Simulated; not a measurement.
This script for the interaction energy of a dimer with the counterpoise correction of CH₃I, SMILES CI with the program's Python interface holds a mistake.

Script `run_dimer.py`:
```python
import dft

config = {
    "basis": "def2-SVPD",
    "functional": "r2SCAN",
    "mesh": (2, 2, 2),
}

FIRST = [
    ("C", (-0.0064, -0.1694, 0.1416)),
    ("I", (0.3632, 1.381, -1.2882)),
    ("H", (0.7036, -0.8786, 0.1339)),
    ("H", (-0.0662, 0.3052, 1.1334)),
    ("H", (-0.9943, -0.6383, -0.1205)),
]
SECOND = [
    ("C", (3.5773, -0.3011, -1.0819)),
    ("I", (3.9947, -2.2741, -0.3624)),
    ("H", (2.7392, 0.0845, -0.6867)),
    ("H", (4.4454, 0.3297, -0.8348)),
    ("H", (3.4572, -0.3698, -2.1978)),
]

def energy(atoms, ghosts=()):
    molecule = dft.Crystal.molecule()
    for symbol, xyz in atoms:
        molecule = molecule.atom(symbol, xyz)
    calc = (
        molecule.calculation()
        .basis(gaussian=config["basis"])
        .functional(config["functional"])
        .kpoints(*config["mesh"])
    )
    deck = calc.input()
    if ghosts:
        deck = deck.set(dft.key.basis.gaussian.ghost_atoms, [{"symbol": s, "position_ang": list(xyz)} for s, xyz in ghosts])
    return dft.Session.from_dict(deck).plan().execute().report["free_energy_ev"]

both = energy(FIRST + SECOND)
alone = energy(FIRST) + energy(SECOND)
ghosted = energy(FIRST, SECOND) + energy(SECOND, FIRST)
print(f"dimer {both:.6f} eV")
print(f"interaction, uncorrected   {96.485332 * (both - alone):8.3f} kJ/mol")
print(f"interaction, counterpoise  {96.485332 * (both - ghosted):8.3f} kJ/mol")
print(f"basis-set superposition    {96.485332 * (alone - ghosted):8.3f} kJ/mol")
```

Output of `python run_dimer.py`:
```text
Traceback (most recent call last):
  File "run_dimer.py", line 39, in <module>
    both = energy(FIRST + SECOND)
  File "run_dimer.py", line 37, in energy
    return dft.Session.from_dict(deck).plan().execute().report["free_energy_ev"]
           ~~~~~~~~~~~~~~~~~~~~~~~~^^^^^^
dft.RefusalError: invalid value for `basis.gaussian`: such a run doesn't read kpoints; remove what it names
```

What is wrong, and how is it mended?

The fault: a molecule in a Gaussian basis takes no k-points. The change:

```diff
--- before
+++ after
@@ -5,3 +5,2 @@
     "functional": "r2SCAN",
-    "mesh": (2, 2, 2),
 }
@@ -31,3 +30,2 @@
         .functional(config["functional"])
-        .kpoints(*config["mesh"])
     )
```

The mended script runs so:

```console
$ python run_dimer.py
dimer -18376.375261 eV
interaction, uncorrected     -1.465 kJ/mol
interaction, counterpoise     1.059 kJ/mol
basis-set superposition       2.524 kJ/mol
```

Total energies depend on the basis set; only differences at equal settings carry meaning. The dimer is a generated trial pose of unrelaxed monomers, not a minimum, so the figure is no binding energy, and the basis set is small. def2 sets replace the cores of elements past krypton by effective core potentials. This level lacks the dispersion part of the attraction (electrostatics and induction are there), which can decide the sign where the interaction is weak. It ran for 38 s on 1 thread of Arm Neoverse V1, with other jobs on the host, peak memory 0.29 GiB.
